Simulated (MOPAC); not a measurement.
# CH3FOSb (SMILES C[O][Sb][F]): PM6

Aim: the vertical ionisation energy of CH3FOSb at PM6, from 2 runs. 

The calculation is run with MOPAC 23.2.5.

21 further runs of the same task are left out: 21 set aside as unsound or not needed.

## (1) Starting point

CH3FOSb: 7 atoms, total charge 0, spin state doublet. SMILES: `C[O][Sb][F]`. The shape was relaxed beforehand at PM6. This is one conformer, not always the lowest.

Bond lengths: C1–O2 1.399 Å, O2–Sb3 1.995 Å, Sb3–F4 2.000 Å, C1–H5 1.098 Å, C1–H6 1.099 Å, C1–H7 1.101 Å. Angles: C1–O2–Sb3 144.4°, O2–Sb3–F4 95.6°, O2–C1–H5 109.8°, O2–C1–H6 110.2°, O2–C1–H7 105.3°, H5–C1–H6 110.8°, H5–C1–H7 110.3°, H6–C1–H7 110.3°.

## (2) The harmonic vibrations at PM6

ch3fosb.mop

```
UHF DOUBLET FORCE THERMO(200,600,200) PM6 AUX(PRECISION=6) THREADS=1
CH3FOSb, PM6
C[O][Sb][F]
C -0.531590 1 0.408456 1 0.795267 1
O 0.579604 1 0.602210 1 -0.031842 1
Sb 1.652007 1 -0.185978 1 -1.517971 1
F 0.568787 1 -1.859658 1 -1.674571 1
H -1.451093 1 0.436628 1 0.194986 1
H -0.444548 1 -0.547419 1 1.330955 1
H -0.513756 1 1.248611 1 1.506685 1
```

Launch:

```console
$ mopac ch3fosb.mop
```

ch3fosb.out (excerpt; [...] marks lines left out):

```text
MOPAC v23.2.5
PM6 CALCULATION RESULTS
[...]
           Empirical Formula: C H3 O Sb F  =     7 atoms
      MOLECULAR POINT GROUP   :   C1
[...]
 DIPOLE           X         Y         Z       TOTAL
 POINT-CHG.     4.040    -2.358     0.156     4.680
 HYBRID        -3.222     0.880    -0.069     3.340
 SUM            0.818    -1.478     0.088     1.692
          GRADIENT NORM =   0.72206
[...]
          ZERO POINT ENERGY      24.139 KCAL/MOL
[...]
 FREQUENCY            48.19         C 1 -- H 6         +32.6% (999.0%)      2.6%
[...]
 FREQUENCY           100.42         C 1 -- O 2         +24.3% (424.7%)      0.0%
[...]
 FREQUENCY          1371.74         C 1 -- H 6         +32.3% ( 52.4%)      0.4%
[...]
 FREQUENCY          2665.15         C 1 -- H 6         +60.2% ( 80.3%)     99.1%
[...]
 FREQUENCY          2671.63         C 1 -- H 7         +56.4% ( 77.6%)     99.4%
[...]
 FREQUENCY          2747.24         C 1 -- H 7         +40.8% ( 61.5%)     97.0%
[...]
   TEMP. (K)   PARTITION FUNCTION   H.O.F.    ENTHALPY  HEAT CAPACITY ENTROPY
                                   KCAL/MOL   CAL/MOLE    CAL/K/MOL  CAL/K/MOL
 298.00  VIB.     0.6126D+02                  2112.0431    11.3061    15.2649
         ROT.     0.1431D+06                   888.2803     2.9808    26.5720
         INT.     0.8768D+07                  3000.3234    14.2869    41.8369
         TRA.     0.2177D+28                  1480.4672     4.9680    41.3286
         TOT.                      -78.952    4480.7906    19.2549    83.1655
 200.00  VIB.     0.1725D+02                  1120.4037     8.9607    11.2607
         ROT.     0.7870D+05                   596.1613     2.9808    25.3834
[...]
           FORCE CONSTANT IN CARTESIAN COORDINATES (Millidynes/A)
    ATOM   CHEMICAL       X               Y               Z
   NUMBER   SYMBOL  FORCE CONSTANT  FORCE CONSTANT  FORCE CONSTANT
      1       C        6.738603        6.109739        6.066372
      2       O        8.124751        1.322602        0.504636
      3      Sb        3.675718        3.166588        0.036618
      4       F        0.858098        2.351360        0.009667
      5       H        1.240930        1.041617        3.100745
      6       H        1.259774        1.481514        2.636189
      7       H        1.095663        3.748384        0.554388
[...]
 * JOB ENDED NORMALLY *
[...]
```

Wall time 0.16 s (1 thread of Arm Neoverse V2, shared host).

## (3) The singlet cation: the energy at PM6

input.mop

```
DISP CHARGE=1 1SCF PM6 AUX(PRECISION=6) THREADS=1
CH3FOSb charge 1

C     -0.531590 1     0.408456 1     0.795267 1
O      0.579604 1     0.602210 1    -0.031842 1
Sb     1.652007 1    -0.185978 1    -1.517971 1
F      0.568787 1    -1.859658 1    -1.674571 1
H     -1.451093 1     0.436628 1     0.194986 1
H     -0.444548 1    -0.547419 1     1.330955 1
H     -0.513756 1     1.248611 1     1.506685 1
```

Launch:

```console
$ mopac input.mop
```

input.out (excerpt; [...] marks lines left out):

```text
MOPAC v23.2.5
PM6 CALCULATION RESULTS
[...]
           Empirical Formula: C H3 O Sb F  =     7 atoms
      MOLECULAR POINT GROUP   :   C1
[...]
     SCF FIELD WAS ACHIEVED
[...]
                              SUM =        127.80384 KCAL/MOL = FINAL HEAT OF FORMATION
          TOTAL ENERGY            =      -1042.53491 EV
          ELECTRONIC ENERGY       =      -2416.58270 EV
          CORE-CORE REPULSION     =       1374.04779 EV
          COSMO AREA              =        121.41 SQUARE ANGSTROMS
          COSMO VOLUME            =        111.50 CUBIC ANGSTROMS
          IONIZATION POTENTIAL    =         16.685742 EV
          HOMO LUMO ENERGIES (EV) =        -16.686 -8.229
          NO. OF FILLED LEVELS    =         12
          MOLECULAR WEIGHT        =        171.7825         POINT GROUP:  C1
[...]
                             CARTESIAN COORDINATES
   1    C       -0.531590000     0.408456000     0.795267000
   2    O        0.579604000     0.602210000    -0.031842000
   3   Sb        1.652007000    -0.185978000    -1.517971000
   4    F        0.568787000    -1.859658000    -1.674571000
   5    H       -1.451093000     0.436628000     0.194986000
   6    H       -0.444548000    -0.547419000     1.330955000
   7    H       -0.513756000     1.248611000     1.506685000
           Empirical Formula: C H3 O Sb F  =     7 atoms
      MOLECULAR POINT GROUP   :   C1
[...]
              NET ATOMIC CHARGES AND DIPOLE CONTRIBUTIONS
  ATOM NO.   TYPE          CHARGE      No. of ELECS.   s-Pop       p-Pop       d-Pop
    1          C          -0.099981        4.1000     1.10440     2.99558
    2          O          -0.641757        6.6418     1.72013     4.92162
    3         Sb           1.660858        3.3391     1.55008     1.77378     0.01528
    4          F          -0.427458        7.4275     1.97010     5.45736
    5          H           0.161702        0.8383     0.83830
    6          H           0.159007        0.8410     0.84099
    7          H           0.187628        0.8124     0.81237
 DIPOLE           X         Y         Z       TOTAL
 POINT-CHG.     2.611     2.511    -0.711     3.691
 HYBRID        -2.600    -1.221     1.489     3.235
 SUM            0.012     1.290     0.778     1.506
[...]
 * JOB ENDED NORMALLY *
[...]
```

Wall time 0.02 s (1 thread of Arm Neoverse V2, shared host).

## (4) Summary of results

Level: PM6.

| quantity | value |
| --- | --- |
| run 2, PM6: heat of formation | -79.0 kcal/mol |
| run 2, PM6: lowest harmonic wavenumber | 48 cm⁻¹ |
| run 2, PM6: highest harmonic wavenumber | 2747 cm⁻¹ |
| run 2, PM6: zero-point energy | 101.0 kJ/mol |
| singlet cation: total energy | -38.31245 Eh |
| singlet cation: HOMO energy | -16.69 eV |
| singlet cation: LUMO energy | -8.23 eV |
| singlet cation: HOMO–LUMO gap | 8.46 eV |
| singlet cation: heat of formation | 127.8 kcal/mol |
| vertical ionisation energy (to the singlet cation) | 8.966 eV |

What this shows: The vertical ionisation energy comes to 8.97 eV (865 kJ/mol). Only the singlet of the ionised species was computed; a triplet could lie lower. All 15 modes (run 2, PM6) are real, so the shape is a minimum at this level.
